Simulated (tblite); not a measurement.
# HfN2H4ClF (SMILES [NH2][Hf]([NH2])([F])[Cl]) at IPEA1-xTB

Aim: the energy change on altering one bond length of HfN2H4ClF at IPEA1-xTB, from 2 runs. 

The calculation is run with tblite 0.8.0.

3 further runs of the same task are left out: 3 set aside as unsound or not needed.

## (1) The molecule

HfN2H4ClF: 9 atoms, total charge 0, spin state singlet. SMILES: `[NH2][Hf]([NH2])([F])[Cl]`. The coordinates come from a PBE0-D4/def2-TZVP relaxation. This is one conformer, not always the lowest.

Bond lengths: N1–Hf2 2.016 Å, Hf2–N3 2.021 Å, Hf2–F4 1.910 Å, Hf2–Cl5 2.372 Å, N1–H6 1.011 Å, N1–H7 1.011 Å, N3–H8 1.010 Å, N3–H9 1.011 Å. Some angles: N1–Hf2–N3 106.0°, N1–Hf2–F4 109.9°, N1–Hf2–Cl5 110.7°, N3–Hf2–F4 109.0°, N3–Hf2–Cl5 109.3°, F4–Hf2–Cl5 111.8°, Hf2–N1–H6 126.2°, Hf2–N1–H7 124.9°, Hf2–N3–H8 125.9°, Hf2–N3–H9 125.2°.

## (2) Energy and gradient at IPEA1-xTB

File job.py:

```python
import json
import numpy as np
from tblite.interface import Calculator

symbols = ["N", "Hf", "N", "F", "Cl", "H", "H", "H", "H"]
numbers = np.array([7, 72, 7, 9, 17, 1, 1, 1, 1])
positions = np.array([  # bohr
    [2.012558, 2.456644, -0.410449],
    [-0.577878, -0.236594, -1.151032],
    [-0.933336, -2.264837, 2.064904],
    [0.614917, -2.402031, -3.781720],
    [-4.531374, 1.607590, -2.181122],
    [3.834632, 2.456455, -0.983791],
    [1.643117, 4.118091, 0.459014],
    [-0.063117, -1.897663, 3.722383],
    [-1.999519, -3.837845, 2.261813],
])

xtb = Calculator("IPEA1-xTB", numbers, positions, charge=0, uhf=0)
xtb.set("verbosity", 0)
xtb.set("accuracy", 0.1)
xtb.add("spin-polarization", 1.0)
result = xtb.singlepoint()

print(f"E(total): {result.get('energy') * 27.211386:.8f} eV")
eps = np.atleast_2d(result.get("orbital-energies")) * 27.211386
occ = np.atleast_2d(result.get("orbital-occupations"))
filled = occ.sum(axis=0) if eps.shape[0] == 1 else occ[0]
homo = np.nonzero(filled > 0.5)[0].max()
print("  MO   occupation   energy/eV")
for i in range(max(0, homo - 4), min(eps.shape[1], homo + 5)):
    print(f"{i + 1:4d} {filled[i]:10.4f} {eps[0, i]:12.4f}")
mu = result.get("dipole") * 2.541746
print(f"dipole: {np.linalg.norm(mu):.4f} D, components " + " ".join(f"{c:.4f}" for c in mu))
q = result.get("charges")
g = result.get("gradient")
print("atom     charge      dE/dx        dE/dy        dE/dz   (Eh/bohr)")
for i, s in enumerate(symbols):
    print(f"{s:<2}{i + 1:<3} {q[i]:9.4f} {g[i, 0]:12.7f} {g[i, 1]:12.7f} {g[i, 2]:12.7f}")
print(f"gradient norm {np.linalg.norm(g):.6f} Eh/bohr")
out = {k: np.asarray(result.get(k)).tolist() for k in ("energy", "gradient", "charges", "dipole", "orbital-energies", "orbital-occupations")}
out.update(symbols=symbols, positions=(positions * 0.529177210903).tolist())
json.dump(out, open("results.json", "w"))
```

On the command line:

```sh
$ python job.py
```

Output:

```text
E(total): -568.43754302 eV
  MO   occupation   energy/eV
  12     1.0000     -13.2674
  13     1.0000     -13.1885
  14     1.0000     -13.1253
  15     1.0000     -11.4946
  16     1.0000     -11.3481
  17     0.0000      -8.7515
  18     0.0000      -8.6396
  19     0.0000      -7.8729
  20     0.0000      -7.4199
dipole: 5.4584 D, components 3.4610 0.3930 4.2025
atom     charge      dE/dx        dE/dy        dE/dz   (Eh/bohr)
N 1     -0.4284    0.0227392    0.0245360    0.0073784
Hf2      0.9804    0.0140897    0.0039792    0.0194900
N 3     -0.4311   -0.0031394   -0.0212426    0.0293241
F 4     -0.4070    0.0098337   -0.0167353   -0.0192572
Cl5     -0.3949   -0.0242842    0.0121297   -0.0043656
H 6      0.1687   -0.0198124   -0.0045307    0.0033970
H 7      0.1748   -0.0020900   -0.0189854   -0.0085787
H 8      0.1653   -0.0064627    0.0028651   -0.0201348
H 9      0.1723    0.0091261    0.0179839   -0.0072531
gradient norm 0.079812 Eh/bohr
```

It took 0.52 s on 1 thread of AMD EPYC (Zen 3), shared host.

## (3) The distorted shape at the same level

File calc.py:

```python
import json
import numpy as np
from ase import Atoms
from tblite.ase import TBLite
from ase.units import kcal, mol as mol_
from ase.units import Debye

system = Atoms(
    symbols=["N", "Hf", "N", "F", "Cl", "H", "H", "H", "H"],
    positions=[
        [0.970321, 1.471883, -0.008388],
        [-0.400479, 0.046683, -0.400288],
        [-0.588579, -1.026617, 1.301512],
        [0.325400, -1.271100, -2.001200],
        [-2.492579, 1.022583, -0.945388],
        [1.934521, 1.471783, -0.311788],
        [0.774821, 2.351083, 0.451712],
        [-0.128079, -0.832317, 2.178612],
        [-1.152779, -1.859017, 1.405712],
    ],
)
start = system.get_positions()

system.calc = TBLite(method="IPEA1-xTB", charge=0, accuracy=0.1, spin_polarization=1.0)
print(f"E: {system.get_potential_energy() / (kcal / mol_):.6f} kcal/mol")
print(f"Dipole: {np.linalg.norm(system.get_dipole_moment()) / Debye:.4f} D")
for a, q in zip(system, system.get_charges()):
    print(f"{a.symbol}{a.index + 1} {q:+.4f}")
print("Forces (eV/angstrom):")
for a, F in zip(system, system.get_forces()):
    print(f"{a.symbol:<2} {F[0]:11.6f} {F[1]:11.6f} {F[2]:11.6f}")
json.dump(dict(energy=system.get_potential_energy(), forces=system.get_forces().tolist(), dipole=system.get_dipole_moment().tolist(), charges=system.get_charges().tolist(),
               symbols=system.get_chemical_symbols(), start=start.tolist(), final=system.positions.tolist()), open("results.json", "w"))
```

On the command line:

```sh
$ python calc.py
```

Output:

```text
------------------------------------------------------------
  cycle        total energy    energy error   density error
------------------------------------------------------------
      1     -19.39059280060  -1.9533390E+01   6.1841191E-01
      2     -18.73806800770   6.5252479E-01   6.4145681E-01
      3     -20.12704618324  -1.3889782E+00   3.9566602E-01
      4     -20.81977313915  -6.9272696E-01   1.1811696E-01
      5     -20.83354001473  -1.3766876E-02   8.6561372E-02
      6     -20.86322320968  -2.9683195E-02   1.6905512E-02
      7     -20.86480798780  -1.5847781E-03   5.4030418E-03
      8     -20.86479181410   1.6173694E-05   3.7467483E-03
      9     -20.86485321628  -6.1402175E-05   1.9471407E-03
     10     -20.86486536058  -1.2144304E-05   1.2708113E-03
     11     -20.86487525924  -9.8986638E-06   4.5439714E-04
     12     -20.86487652641  -1.2671670E-06   2.3767221E-05
     13     -20.86487652251   3.9015084E-09   2.8652302E-05
     14     -20.86487652785  -5.3395794E-09   3.0843842E-07
------------------------------------------------------------

 total:                                   0.029 sec
E: -13092.907693 kcal/mol
Dipole: 6.2089 D
N1 -0.4240
Hf2 +0.9934
N3 -0.4238
F4 -0.4642
Cl5 -0.3800
H6 +0.1736
H7 +0.1779
H8 +0.1695
H9 +0.1777
Forces (eV/angstrom):
N    -1.236432   -1.302187   -0.415312
Hf   -0.315326   -1.009659   -1.973885
N     0.264116    1.085860   -1.603209
F    -0.984054    1.761385    2.084761
Cl    1.322194   -0.670282    0.222976
H     1.045138    0.215777   -0.178422
H     0.106049    0.966324    0.444455
H     0.312044   -0.135599    1.036199
H    -0.513729   -0.911618    0.382437
```

Wall time 0.55 s (1 thread of AMD EPYC (Zen 3), shared host).

## (4) Summary of results

At IPEA1-xTB:

```
                                                          quantity         value
                                         first shape: total energy  -20.88969 Eh
                                        first shape: dipole moment        5.46 D
                                          first shape: HOMO energy     -11.35 eV
                                          first shape: LUMO energy      -8.75 eV
                                        first shape: HOMO–LUMO gap       2.60 eV
                             first shape: largest force on an atom    1.869 eV/Å
                                     distorted shape: total energy  -20.86488 Eh
                                    distorted shape: dipole moment        6.21 D
                         distorted shape: largest force on an atom    2.901 eV/Å
energy change with the Hf2–F4 bond stretched from 1.910 to 2.197 Å      0.675 eV
```

With the Hf2–F4 bond stretched from 1.910 to 2.197 Å the energy rises by 0.68 eV (65.2 kJ/mol). The first shape isn't relaxed at this level, so the change isn't measured from a minimum. The largest force (first shape) is 1.87 eV/Å: the shape isn't a stationary point for this species at this level. Mulliken charges (first shape) run from -0.43 on N3 to +0.98 on Hf2. Mulliken charges (distorted shape) run from -0.46 on F4 to +0.99 on Hf2.
